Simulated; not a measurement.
# MgRuO: what a guessed cell relaxes into, part 2 of 4

Aim: relax a trial structure of MgRuO and see where it ends.

DFT PBE, scalar-relativistic, plane waves, PAW. The steps go on from the part before.

**3. Coarse relaxation**

Contents of input.yaml:

```yaml
crystal:
  lattice:
    - [2.01309597, -2.21514334, 0.0]
    - [2.01309597, 2.21514334, 0.0]
    - [0.0, 0.0, 4.99849675]
  atoms:
    - { symbol: Mg, position: [0.0, 0.0, 0.0] }
    - { symbol: Ru, position: [0.5, 0.5, 0.0], spin: 1.0 }
    - { symbol: O, position: [0.0, 0.0, 0.5] }
basis:
  ecutwfc: 420
kpoints:
  mp_grid: { grid: [6, 6, 4] }
hamiltonian:
  xc: pbe
scf:
  occupations: { method: gaussian, width: 0.1 }
  lower_state_search: "off"
output:
  forces: true
  stress: true
  eigenvalues: true
  populations: true
magnetization:
  spin_polarized: true
relax:
  adjacent_minimum: "off"
  f_tol: 0.04
  max_steps: 70
  cell: { stress_tol: 0.4 }
```

Launch:

```
$ dft run input.yaml --threads 1 --pin off --max-ram 2560MiB --backend cpu --events-out ev --progress --plain --runs-dir out
```

Standard output:

```text
Warning: RAYON_NUM_THREADS=1 ignored (pool sized by the plan → 1); use --threads N
Engine: dft, x86_64-unknown-linux-gnu
Pseudopotentials: kind: paw
Pseudopotential: Mg, paw, valence charge 10, recommended cutoff 420 eV (normal), Mg.paw
Pseudopotential: Ru, paw, valence charge 16, recommended cutoff 420 eV (normal), Ru.paw
Pseudopotential: O, paw, valence charge 6, recommended cutoff 420 eV (normal), O.paw
Functional definition: PBE
  parameter kappa = 0.804
  parameter beta = 0.06672455060314922
  exchange = pbe_x(kappa = kappa, mu = beta*pi^2/3)
  correlation = pbe_c(beta = beta)
Crystal: 3 atoms, lattice volume = 44.580 Å³
Basis set: ecut = 420 eV, 861 PW (Γ), exchange–correlation on 48×48×72 points (8 copies of the dense FFT grid, shifted against one another)
Bands: 21, of which v1, the nominal top of the filled ones, is band 16 counted from 1 (15 counted from 0)
Symmetry: 8 space group operations
Space group: Cmmm (ITA 65), of the structure as read, at distance tolerance 3.5e-5 Å
Magnetic group: BNS 65.481 (UNI 579), of the structure as read, at distance tolerance 3.5e-5 Å
k-points: 39 of 144
Non-local potential: Mg, projectors of the file, l = 0: 3, l = 1: 2, l = 2: 1
Non-local potential: Ru, projectors of the file, l = 0: 3, l = 1: 2, l = 2: 2, l = 3: 1
Non-local potential: O, projectors of the file, l = 0: 2, l = 1: 2, l = 2: 1
PAW form: soft (Blöchl's): semilocal exchange-correlation on the pseudo side does not see the compensation charge
PAW one-centre angular grid: Mg, 110 points (default); XC on 64 Gauss nodes
PAW one-centre angular grid: Ru, 590 points (default); XC on 64 Gauss nodes
PAW one-centre angular grid: O, 110 points (default); XC on 64 Gauss nodes
Initial density: superposition of atomic densities (chi_scale 0.1, normalization cell, long waves kept (reshape's long-wave potential 0.37 eV rms))
Starting moments: Σ|m| = 1 μB on 1 of 3 sites
Initial wavefunctions: pseudopotential atomic-orbital guess
Functional: x = pbe(κ = 0.804, μ = 0.2195149727645171), c = pbe(β = 0.06672455060314922)
SCF iter   1: F=—  HF=-8373.690195 eV  |F-HF|=—  |Δ(HF+E_count)|=         —  Δρ=2.02e-1 (↑1.75e-1 ↓2.02e-1)  dr2=1.35e2  dr2_m=4.59e-1  M=0.084 μB ∫|m|=0.114 μB  β_m=0.30  ethr=3.10e-3  ⟨swp⟩=6.1  Hψ=8928  notcnv=0
preconditioner: auto → Kerker (q_TF=auto, 2.582 Å⁻¹)  [metal: Δε(μ)=0.035 eV  Ē_g=9.621 eV  σ=0.100 eV  W_gap=0.19  n_scr=16 (ndim 8)  ℏωp=22.2 eV  f_vac=0.024  D(μ)=1.56/eV (n_scr^D=16)]
spin=Collinear: Kerker preconditioning applied to the charge; magnetization (m = ρ↑ − ρ↓) channel mixes plain (no charge-response kernel on spin).
SCF iter   2: F=—  HF=-8361.725361 eV  |F-HF|=—  |Δ(HF+E_count)|=    1.20e1  Δρ=1.07e-1 (↑1.07e-1 ↓9.61e-2)  dr2=1.85e1  dr2_m=1.07e-1  M=0.358 μB ∫|m|=0.390 μB  β_m=0.30  ethr=3.10e-3  ⟨swp⟩=3.9  Hψ=4161  notcnv=0  defer=42
SCF iter   3: F=—  HF=-8361.118349 eV  |F-HF|=—  |Δ(HF+E_count)|=   6.07e-1  Δρ=7.67e-2 (↑6.40e-2 ↓7.67e-2)  dr2=2.30e1  dr2_m=7.60e-2  M=0.275 μB ∫|m|=0.300 μB  β_m=0.30  ethr=3.10e-3  ⟨swp⟩=3.0  Hψ=3434  notcnv=0  defer=43
SCF iter   4: F=—  HF=-8362.574875 eV  |F-HF|=—  |Δ(HF+E_count)|=    1.46e0  Δρ=1.13e-1 (↑1.13e-1 ↓1.10e-1)  dr2=2.71e1  dr2_m=2.70e-2  M=0.383 μB ∫|m|=0.390 μB  β_m=0.30  ethr=3.10e-3  ⟨swp⟩=3.3  Hψ=3469  notcnv=0  defer=36
SCF iter   5: F=—  HF=-8359.581814 eV  |F-HF|=—  |Δ(HF+E_count)|=    2.99e0  Δρ=4.52e-2 (↑4.52e-2 ↓4.48e-2)  dr2=5.88e0  dr2_m=6.30e-3  M=0.521 μB ∫|m|=0.523 μB  β_m=1.00  ethr=3.10e-3  ⟨swp⟩=3.3  Hψ=3956  notcnv=0  defer=39
SCF iter   6: F=—  HF=-8359.225882 eV  |F-HF|=—  |Δ(HF+E_count)|=   3.56e-1  Δρ=9.01e-3 (↑8.46e-3 ↓9.01e-3)  dr2=2.09e-1  dr2_m=5.32e-3  M=0.457 μB ∫|m|=0.480 μB  β_m=0.30  ethr=3.10e-3  ⟨swp⟩=3.2  Hψ=3324  notcnv=0  defer=31
SCF iter   7: F=—  HF=-8359.159725 eV  |F-HF|=—  |Δ(HF+E_count)|=   6.62e-2  Δρ=6.99e-3 (↑6.99e-3 ↓6.70e-3)  dr2=4.45e-2  dr2_m=2.68e-3  M=0.493 μB ∫|m|=0.515 μB  β_m=1.00  ethr=6.54e-4  ⟨swp⟩=2.9  Hψ=3072  notcnv=0  defer=19
SCF iter   8: F=—  HF=-8359.197708 eV  |F-HF|=—  |Δ(HF+E_count)|=   3.80e-2  Δρ=1.97e-2 (↑1.72e-2 ↓1.97e-2)  dr2=1.02e0  dr2_m=2.62e-3  M=0.558 μB ∫|m|=0.585 μB  β_m=1.00  ethr=1.39e-4  ⟨swp⟩=2.9  Hψ=3324  notcnv=0  defer=18
SCF iter   9: F=—  HF=-8359.167718 eV  |F-HF|=—  |Δ(HF+E_count)|=   3.00e-2  Δρ=8.95e-3 (↑2.84e-3 ↓8.95e-3)  dr2=6.97e-2  dr2_m=6.58e-3  M=0.634 μB ∫|m|=0.664 μB  β_m=1.00  ethr=1.39e-4  ⟨swp⟩=1.3  Hψ=2018  notcnv=0  defer=17
SCF iter  10: F=—  HF=-8359.190309 eV  |F-HF|=—  |Δ(HF+E_count)|=   2.26e-2  Δρ=1.86e-2 (↑1.86e-2 ↓8.57e-3)  dr2=5.52e-1  dr2_m=1.40e-2  M=0.709 μB ∫|m|=0.738 μB  β_m=0.30  ethr=1.39e-4  ⟨swp⟩=1.9  Hψ=2054  notcnv=0  defer=17
SCF iter  11: F=—  HF=-8359.191108 eV  |F-HF|=—  |Δ(HF+E_count)|=   8.00e-4  Δρ=1.80e-2 (↑6.23e-3 ↓1.80e-2)  dr2=3.01e-1  dr2_m=3.51e-2  M=0.848 μB ∫|m|=0.880 μB  β_m=1.00  ethr=1.39e-4  ⟨swp⟩=1.9  Hψ=2124  notcnv=0  defer=17
SCF iter  12: F=—  HF=-8359.206969 eV  |F-HF|=—  |Δ(HF+E_count)|=   1.59e-2  Δρ=1.44e-2 (↑1.04e-2 ↓1.44e-2)  dr2=2.66e-2  dr2_m=6.11e-2  M=1.064 μB ∫|m|=1.104 μB  β_m=1.00  ethr=1.39e-4  ⟨swp⟩=1.6  Hψ=2268  notcnv=0  defer=17
SCF iter  13: F=—  HF=-8359.241329 eV  |F-HF|=—  |Δ(HF+E_count)|=   3.44e-2  Δρ=1.46e-2 (↑8.65e-3 ↓1.46e-2)  dr2=6.79e-2  dr2_m=5.01e-2  M=1.287 μB ∫|m|=1.340 μB  β_m=1.00  ethr=8.30e-5  ⟨swp⟩=2.0  Hψ=2222  notcnv=0  defer=17
SCF iter  14: F=—  HF=-8359.264234 eV  |F-HF|=—  |Δ(HF+E_count)|=   2.29e-2  Δρ=4.29e-3 (↑4.29e-3 ↓3.88e-3)  dr2=2.05e-2  dr2_m=4.25e-3  M=1.337 μB ∫|m|=1.408 μB  β_m=1.00  ethr=8.30e-5  ⟨swp⟩=2.1  Hψ=2731  notcnv=0  defer=16
SCF iter  15: F=—  HF=-8359.297037 eV  |F-HF|=—  |Δ(HF+E_count)|=   3.28e-2  Δρ=1.31e-2 (↑6.66e-3 ↓1.31e-2)  dr2=1.56e-1  dr2_m=2.46e-2  M=1.525 μB ∫|m|=1.601 μB  β_m=1.00  ethr=6.40e-5  ⟨swp⟩=1.9  Hψ=2165  notcnv=0  defer=15
SCF iter  16: F=—  HF=-8359.326484 eV  |F-HF|=—  |Δ(HF+E_count)|=   2.94e-2  Δρ=1.50e-2 (↑7.64e-3 ↓1.50e-2)  dr2=3.85e-1  dr2_m=1.14e-2  M=1.617 μB ∫|m|=1.710 μB  β_m=0.30  ethr=6.40e-5  ⟨swp⟩=1.9  Hψ=2010  notcnv=0  defer=18
Mixer restart at iter 16: flushing history
spin-set hold released at iteration 16 (site moments' squared step at or under half its running peak, from the soft ceiling on): the magnetisation degrees of freedom join the quasi-Newton model from the next iteration; the mixer history was flushed
SCF iter  17: F=—  HF=-8359.324905 eV  |F-HF|=—  |Δ(HF+E_count)|=   1.58e-3  Δρ=8.19e-3 (↑5.59e-3 ↓8.19e-3)  dr2=6.03e-2  dr2_m=3.04e-3  M=1.498 μB ∫|m|=1.604 μB  β_m=0.27  ethr=6.40e-5  ⟨swp⟩=2.0  Hψ=2568  notcnv=0  defer=18
SCF iter  18: F=—  HF=-8359.325866 eV  |F-HF|=—  |Δ(HF+E_count)|=   9.60e-4  Δρ=3.35e-3 (↑3.35e-3 ↓3.33e-3)  dr2=2.09e-2  dr2_m=1.38e-3  M=1.562 μB ∫|m|=1.667 μB  β_m=0.26  ethr=6.40e-5  ⟨swp⟩=1.7  Hψ=2223  notcnv=0  defer=18
SCF iter  19: F=—  HF=-8359.331742 eV  |F-HF|=—  |Δ(HF+E_count)|=   5.88e-3  Δρ=2.19e-3 (↑2.19e-3 ↓1.75e-3)  dr2=5.94e-3  dr2_m=5.82e-4  M=1.568 μB ∫|m|=1.680 μB  β_m=0.49  ethr=6.40e-5  ⟨swp⟩=1.1  Hψ=1655  notcnv=0  defer=18
SCF iter  20: F=—  HF=-8359.334551 eV  |F-HF|=—  |Δ(HF+E_count)|=   2.81e-3  Δρ=6.25e-4 (↑6.25e-4 ↓5.51e-4)  dr2=1.10e-3  dr2_m=5.48e-5  M=1.589 μB ∫|m|=1.711 μB  β_m=0.65  ethr=1.86e-5  ⟨swp⟩=2.0  Hψ=2014  notcnv=0  defer=19
SCF iter  21: F=—  HF=-8359.334611 eV  |F-HF|=—  |Δ(HF+E_count)|=   6.01e-5  Δρ=4.51e-4 (↑2.52e-4 ↓4.51e-4)  dr2=6.75e-5  dr2_m=4.02e-5  M=1.592 μB ∫|m|=1.717 μB  β_m=0.83  ethr=3.44e-6  ⟨swp⟩=1.4  Hψ=1818  notcnv=0  defer=21
SCF iter  22: F=—  HF=-8359.334667 eV  |F-HF|=—  |Δ(HF+E_count)|=   5.62e-5  Δρ=3.52e-4 (↑1.01e-4 ↓3.52e-4)  dr2=7.46e-5  dr2_m=1.83e-5  M=1.597 μB ∫|m|=1.721 μB  β_m=0.91  ethr=2.11e-7  ⟨swp⟩=2.0  Hψ=2247  notcnv=0  defer=21
SCF iter  23: F=—  HF=-8359.334685 eV  |F-HF|=—  |Δ(HF+E_count)|=   1.79e-5  Δρ=1.42e-4 (↑1.10e-4 ↓1.42e-4)  dr2=1.74e-5  dr2_m=4.30e-6  M=1.601 μB ∫|m|=1.725 μB  β_m=0.96  ethr=2.11e-7  ⟨swp⟩=2.1  Hψ=2027  notcnv=0  defer=21
SCF iter  24: F=—  HF=-8359.334692 eV  |F-HF|=—  |Δ(HF+E_count)|=   7.04e-6  Δρ=8.17e-5 (↑7.10e-5 ↓8.17e-5)  dr2=4.00e-6  dr2_m=1.67e-6  M=1.605 μB ∫|m|=1.729 μB  β_m=0.98  ethr=5.44e-8  ⟨swp⟩=2.0  Hψ=2507  notcnv=0  defer=21
SCF iter  25: F=—  HF=-8359.334695 eV  |F-HF|=—  |Δ(HF+E_count)|=   3.47e-6  Δρ=5.01e-5 (↑5.01e-5 ↓3.78e-5)  dr2=2.27e-6  dr2_m=4.50e-7  M=1.607 μB ∫|m|=1.731 μB  β_m=0.99  ethr=1.25e-8  ⟨swp⟩=2.1  Hψ=2616  notcnv=0  defer=21
SCF iter  26: F=—  HF=-8359.334697 eV  |F-HF|=—  |Δ(HF+E_count)|=   1.13e-6  Δρ=2.14e-5 (↑5.66e-6 ↓2.14e-5)  dr2=3.93e-7  dr2_m=5.00e-8  M=1.609 μB ∫|m|=1.733 μB  β_m=0.99  ethr=7.10e-9  ⟨swp⟩=2.0  Hψ=2688  notcnv=0  defer=21
iter 27 did not close the SCF: its close was put off for a magnetic moment that had not settled (scf_convergence_deferred on its scf_iter line)
SCF iter  27: F=-8359.334697 eV  HF=-8359.334697 eV  |F-HF|=5.09e-11  |Δ(HF+E_count)|=   5.44e-8  Δρ=6.72e-6 (↑3.93e-6 ↓6.72e-6)  dr2=6.14e-8  dr2_m=5.84e-9  M=1.610 μB ∫|m|=1.734 μB  β_m=1.00  ethr=3.13e-10  ⟨swp⟩=4.6  Hψ=6987  notcnv=0
iter 28 did not close the SCF: its close was put off until two iterations running show no level that it waits for move by more than its bar (scf_convergence_deferred on its scf_iter line)
SCF iter  28: F=-8359.334697 eV  HF=-8359.334697 eV  |F-HF|=2.12e-9  |Δ(HF+E_count)|=   3.73e-8  Δρ=2.21e-6 (↑1.53e-6 ↓2.21e-6)  dr2=6.85e-9  dr2_m=3.44e-10  M=1.610 μB ∫|m|=1.734 μB  β_m=0.94  ethr=1.92e-10  ⟨swp⟩=2.1  Hψ=5368  notcnv=0
SCF iter  29: F=-8359.334697 eV  HF=-8359.334697 eV  |F-HF|=1.95e-10  |Δ(HF+E_count)|=   2.05e-9  Δρ=3.70e-7 (↑3.29e-7 ↓3.70e-7)  dr2=2.38e-10  dr2_m=1.17e-11  M=1.610 μB ∫|m|=1.734 μB  ethr=2.14e-11  ⟨swp⟩=1.4  Hψ=4837  notcnv=0
SCF 1 converged in 29 iterations: F = -8359.334697 eV  dr2 = 2.38e-10
relax step   1: F+E_penalty+E_count = -8359.33469667 eV  Δ(F+E_penalty+E_count) = +0.000e0 eV  max|allowed force component| = 8.415e-30 eV/Å  Δτ_max = 0.0000 Å  P = +41.485 GPa  Ω = 44.580 Å³  (29 SCF iters, dr2 threshold 1.00e-7 eV, accepted)
[... from here on, the SCF cycles and remarks between the steps are left out ...]
relax step   2: F+E_penalty+E_count = -8360.92671229 eV  Δ(F+E_penalty+E_count) = -1.592e0 eV  max|allowed force component| = 3.458e-29 eV/Å  Δτ_max = 0.0000 Å  P = +25.955 GPa  Ω = 47.028 Å³  energy of the carried Pulay correction = -4.587e-3 eV  (13 SCF iters, dr2 threshold 3.00e-7 eV, accepted)
relax step   3: F+E_penalty+E_count = -8362.36377871 eV  Δ(F+E_penalty+E_count) = -1.437e0 eV  max|allowed force component| = 1.643e-31 eV/Å  Δτ_max = 0.0000 Å  P = +13.132 GPa  Ω = 48.598 Å³  energy of the carried Pulay correction = -7.204e-3 eV  (11 SCF iters, dr2 threshold 3.00e-7 eV, accepted)
relax step   4: F+E_penalty+E_count = -8363.38749877 eV  Δ(F+E_penalty+E_count) = -1.024e0 eV  max|allowed force component| = 2.367e-30 eV/Å  Δτ_max = 0.0000 Å  P = +6.537 GPa  Ω = 48.604 Å³  energy of the carried Pulay correction = -6.921e-3 eV  (12 SCF iters, dr2 threshold 3.00e-7 eV, accepted)
relax step   5: F+E_penalty+E_count = -8364.16057632 eV  Δ(F+E_penalty+E_count) = -7.731e-1 eV  max|allowed force component| = 8.365e-30 eV/Å  Δτ_max = 0.0000 Å  P = +3.975 GPa  Ω = 47.803 Å³  energy of the carried Pulay correction = -5.179e-3 eV  (10 SCF iters, dr2 threshold 3.00e-7 eV, accepted)
relax step   6: F+E_penalty+E_count = -8364.81980455 eV  Δ(F+E_penalty+E_count) = -6.592e-1 eV  max|allowed force component| = 3.944e-31 eV/Å  Δτ_max = 0.0000 Å  P = +0.960 GPa  Ω = 47.839 Å³  energy of the carried Pulay correction = -4.915e-3 eV  (10 SCF iters, dr2 threshold 3.00e-7 eV, accepted)
relax step   7: F+E_penalty+E_count = -8365.08533360 eV  Δ(F+E_penalty+E_count) = -2.655e-1 eV  max|allowed force component| = 2.630e-31 eV/Å  Δτ_max = 0.0000 Å  P = -0.588 GPa  Ω = 47.804 Å³  energy of the carried Pulay correction = -4.589e-3 eV  (10 SCF iters, dr2 threshold 3.00e-7 eV, accepted)
relax step   8: F+E_penalty+E_count = -8365.09010500 eV  Δ(F+E_penalty+E_count) = -4.771e-3 eV  max|allowed force component| = 1.188e-28 eV/Å  Δτ_max = 0.0000 Å  P = +0.209 GPa  Ω = 47.643 Å³  energy of the carried Pulay correction = -4.224e-3 eV  (6 SCF iters, dr2 threshold 3.00e-7 eV, accepted)
relax step   9: F+E_penalty+E_count = -8365.09056504 eV  Δ(F+E_penalty+E_count) = -4.600e-4 eV  max|allowed force component| = 5.259e-31 eV/Å  Δτ_max = 0.0000 Å  P = +0.037 GPa  Ω = 47.670 Å³  energy of the carried Pulay correction = -4.286e-3 eV  (5 SCF iters, dr2 threshold 3.00e-7 eV, accepted)
relax step  10: F+E_penalty+E_count = -8365.38394484 eV  Δ(F+E_penalty+E_count) = -2.934e-1 eV  max|allowed force component| = 2.630e-31 eV/Å  Δτ_max = 0.0000 Å  P = +6.796 GPa  Ω = 47.670 Å³  stress off target by 1.26e1 GPa  SCF on the basis re-selected at this cell (its energy is not comparable with the rows above)  (9 SCF iters)
relax step  11: F+E_penalty+E_count = -8365.49601871 eV  Δ(F+E_penalty+E_count) = -1.121e-1 eV  max|allowed force component| = 1.709e-29 eV/Å  Δτ_max = 0.0000 Å  P = +4.325 GPa  Ω = 49.637 Å³  energy of the carried Pulay correction = -3.915e-3 eV  (8 SCF iters, dr2 threshold 3.00e-7 eV, accepted)
relax step  12: F+E_penalty+E_count = -8365.54391452 eV  Δ(F+E_penalty+E_count) = -4.790e-2 eV  max|allowed force component| = 1.052e-30 eV/Å  Δτ_max = 0.0000 Å  P = +0.001 GPa  Ω = 53.117 Å³  energy of the carried Pulay correction = -1.493e-2 eV  (10 SCF iters, dr2 threshold 3.00e-7 eV, accepted)
relax step  13: F+E_penalty+E_count = -8365.54699945 eV  Δ(F+E_penalty+E_count) = -3.085e-3 eV  max|allowed force component| = 1.735e-29 eV/Å  Δτ_max = 0.0000 Å  P = +0.050 GPa  Ω = 53.516 Å³  energy of the carried Pulay correction = -1.643e-2 eV  (7 SCF iters, dr2 threshold 3.00e-7 eV, accepted)
relax step  14: F+E_penalty+E_count = -8365.56881847 eV  Δ(F+E_penalty+E_count) = -2.182e-2 eV  max|allowed force component| = 8.940e-30 eV/Å  Δτ_max = 0.0000 Å  P = +0.270 GPa  Ω = 53.516 Å³  stress off target by 7.47e-1 GPa  SCF on the basis re-selected at this cell (its energy is not comparable with the rows above)  (6 SCF iters)
relax step  15: F+E_penalty+E_count = -8365.56927516 eV  Δ(F+E_penalty+E_count) = -4.567e-4 eV  max|allowed force component| = 1.196e-28 eV/Å  Δτ_max = 0.0000 Å  P = +0.042 GPa  Ω = 53.935 Å³  energy of the carried Pulay correction = -6.243e-4 eV  (6 SCF iters, dr2 threshold 3.00e-7 eV, accepted)
relax step  16: F+E_penalty+E_count = -8365.56998153 eV  Δ(F+E_penalty+E_count) = -7.064e-4 eV  max|allowed force component| = 1.254e-28 eV/Å  Δτ_max = 0.0000 Å  P = +0.043 GPa  Ω = 53.935 Å³  stress off target by 1.50e-1 GPa  SCF on the basis re-selected at this cell (its energy is not comparable with the rows above)  (6 SCF iters)
basis re-selected at this cell: Δ(F+E_penalty+E_count) = -7.064e-4 eV, ΔP = +0.001 GPa vs the last step (what re-selecting the basis moved, of the pressure what is left beyond the Pulay correction that the steps carried, after the strain that the cell walked since its last selection, with what the two solves' SCF thresholds leave and, on support functions, any second-order correction that the steps lacked; it is no measure of the basis error at this ecutwfc). This SCF's stress stands 1.50e-1 GPa from its target on what of the cell is left free (relax.cell.stress_tol is 4.00e-1 GPa) and its largest allowed force component is 1.25e-28 eV/Å (relax.f_tol is 4.00e-2 eV/Å): within both
SCF converged after 6 iterations
Magnetization: 2.4374 μB (17.2187 up, 14.7813 down)
Absolute magnetization: 2.5682 μB (∫|ρ↑−ρ↓|, with the PAW one-centre terms)
Spin contamination: 0.0354 ħ² per cell (⟨S²⟩ above its minimum at these occupations)
Per-site moments (μB) at R_I (Å): [(-0.007210134303067473, 0.7602431171173413), (2.057161645423487, 1.1148808739883833), (0.1432302507365311, 0.7602431171173413)]
Free energy (F): -8365.569982 eV
Harris-Foulkes:  -8365.569982 eV  (|F-HF|=1.89e-10)
Internal energy: -8365.559446 eV  (E = F + TS)
E sigma→0 (E₀):  -8365.564714 eV
Entropy (-TS):   -0.010535 eV (-3.512 meV/atom)
Fermi energy:    7.456620 eV
--- Per-component energies (eV) ---
  E_band       = -608.901923
  E_kinetic    = 764.804759
  E_local      = -4044.096356  (includes V_loc(G=0)·N_el)
  E_nonlocal   = 494.599961
  E_hartree    = 1413.940174
  E_xc         = -289.431097
  E_vxc        = -365.160729  (∫ρ·V_xc dr)
  E_paw        = -3912.845118  (= ΣΔE_a)
  E_vpaw       = -286.932268  (= ΣTr[D̂ρ^β])
  E_aug_tail   = 0.002184  (compensation charges beyond the density's cutoff)
  E_ewald      = -2792.533953
  E_smearing   = -0.010535  (= −TS)
  E_closure    = -0.000000  (closes the sum)
  Σ components = -8365.569982   (vs F -8365.569982, Δ=0.00e0)
--- Forces (eV/Å), atoms counted from 1 ---
  atom   1  Mg     0.00000000     0.00000000     0.00000000
  atom   2  Ru     0.00000000     0.00000000    -0.00000000
  atom   3  O     -0.00000000     0.00000000     0.00000000
  max |Σ_I F_I| component: 1.09e-28 eV/Å
--- Stress (GPa, compression-positive) ---
        0.149879       0.000000      -0.000000
        0.000000       0.007404       0.000000
       -0.000000       0.000000      -0.027549
  P = ⅓ Tr σ = 0.0432 GPa (0.432 kbar)
--- Band table (eV; the first three rows and the last of 78) ---
  k-point 0 ↑: bands = ["-66.2232", "-65.1199", "-35.5907", "-35.0382", "-35.0374", "-33.0368", "-33.0367", "-32.8760", "-9.7532", "4.1348", "4.3506", "5.1133", "5.2801", "5.2840", "5.3655", "5.9179", "5.9194", "6.1833", "14.8364", "14.8380", "16.1889"]
  k-point 1 ↑: bands = ["-66.2232", "-65.1196", "-35.5978", "-35.0377", "-35.0368", "-33.0365", "-33.0364", "-32.8817", "-9.6237", "2.8418", "4.9573", "4.9648", "5.1856", "5.5708", "6.1940", "6.2082", "6.2156", "6.2193", "12.7667", "14.5783", "14.5809"]
  k-point 2 ↑: bands = ["-66.2231", "-65.1193", "-35.6049", "-35.0371", "-35.0363", "-33.0362", "-33.0361", "-32.8875", "-9.4889", "2.2070", "4.7403", "4.7494", "5.2600", "5.9878", "6.2332", "6.4145", "6.4213", "8.4378", "9.4144", "14.2893", "14.2951"]
  k-point 38 ↓: bands = ["-66.2340", "-63.5812", "-33.6530", "-33.5826", "-33.5816", "-33.0279", "-33.0276", "-32.8958", "-9.1499", "3.1485", "4.5994", "4.6014", "7.0175", "7.6664", "8.1789", "8.2662", "8.2698", "9.7264", "9.7391", "12.0496", "12.2803"]
--- Relaxed structure (13 steps of the walk, 13 accepted, 3 SCFs on fresh bases) ---
  F+E_penalty+E_count = -8365.56998153 eV   max|allowed force component| = 1.254e-28 eV/Å   (the final SCF, on the basis selected at the relaxed cell)
  cell:  # Å, volume = 53.9346 Å³
    - [2.702741512699111, -2.7069119519603495, 0.0]
    - [2.702741512699111, 2.7069119519603495, 0.0]
    - [0.0, 0.0, 3.6860272345083223]
  atoms:
    - { symbol: Mg, position: [-5.4188114914515605e-36, -5.4188114914515605e-36, 0.0] }
    - { symbol: Ru, position: [0.5, 0.5, 0.0] }
    - { symbol: O, position: [1.3453600944293532e-35, 1.3453600944293532e-35, 0.5000000000000001] }
--- Löwdin populations: 3 sites ---
  site symbol       q [e]    m [muB]
     0     Mg      8.5558    -0.0287
     1     Ru     16.0937     2.3299
     2      O      7.1271     0.1629
  spilling = 0.006982 (of n_electrons = 32.000000)
```

Run time: 2.9 min. Hardware: 1 thread of Intel Xeon at 2.50GHz (Skylake/Cascade Lake), shared host; peak memory 0.4 GiB.

Step by step:

| step | E - E(step 1) (eV/cell) | largest force component (eV/Å) | pressure (GPa) | volume (Å³) |
| --- | --- | --- | --- | --- |
| 1 | 0.0000 | 0.0000 | 41.48 | 44.58 |
| 2 | -1.5920 | 0.0000 | 25.96 | 47.03 |
| 3 | -3.0291 | 0.0000 | 13.13 | 48.60 |
| 4 | -4.0528 | 0.0000 | 6.54 | 48.60 |
| 5 | -4.8259 | 0.0000 | 3.97 | 47.80 |
| 6 | -5.4851 | 0.0000 | 0.96 | 47.84 |
| 7 | -5.7506 | 0.0000 | -0.59 | 47.80 |
| 8 | -5.7554 | 0.0000 | 0.21 | 47.64 |
| 9 | -5.7559 | 0.0000 | 0.04 | 47.67 |
| 10 | -6.0492 | 0.0000 | 6.80 | 47.67 |
| 11 | -6.1613 | 0.0000 | 4.33 | 49.64 |
| 12 | -6.2092 | 0.0000 | 0.00 | 53.12 |
| 13 | -6.2123 | 0.0000 | 0.05 | 53.52 |
| 14 | -6.2341 | 0.0000 | 0.27 | 53.52 |
| 15 | -6.2346 | 0.0000 | 0.04 | 53.93 |
| 16 | -6.2353 | 0.0000 | 0.04 | 53.93 |

Step 1 is the start. Steps 10, 14, 16 each repeat the geometry before them on a plane-wave basis chosen anew, so the energy can jump there without any move.

Lengths and angles in the start's conventional setting:

|  | before | after | change |
| --- | --- | --- | --- |
| a (Å) | 4.026 | 5.405 | +34.3 % |
| b (Å) | 4.430 | 5.414 | +22.2 % |
| c (Å) | 4.998 | 3.686 | -26.3 % |
| volume (Å³/atom) | 14.86 | 17.98 | +21.0 % |
| shortest distance (Å) | 2.013 | 1.843 | -8.4 % |
| space group (0.01 Å) | Cmmm | Cmmm | same |

The run keeps the 8 symmetry operations of the start, so it could not have lowered the symmetry.

Site by site:

```tsv
atom	moment in the atom's sphere (μB)	Löwdin electrons
Mg1	-0.01	8.56
Ru2	2.06	16.09
O3	0.14	7.13
```

The Löwdin counts miss 0.22 of the 32 electrons, which the atomic orbitals do not span, so they are no charges.

[end of part 2 of 4]
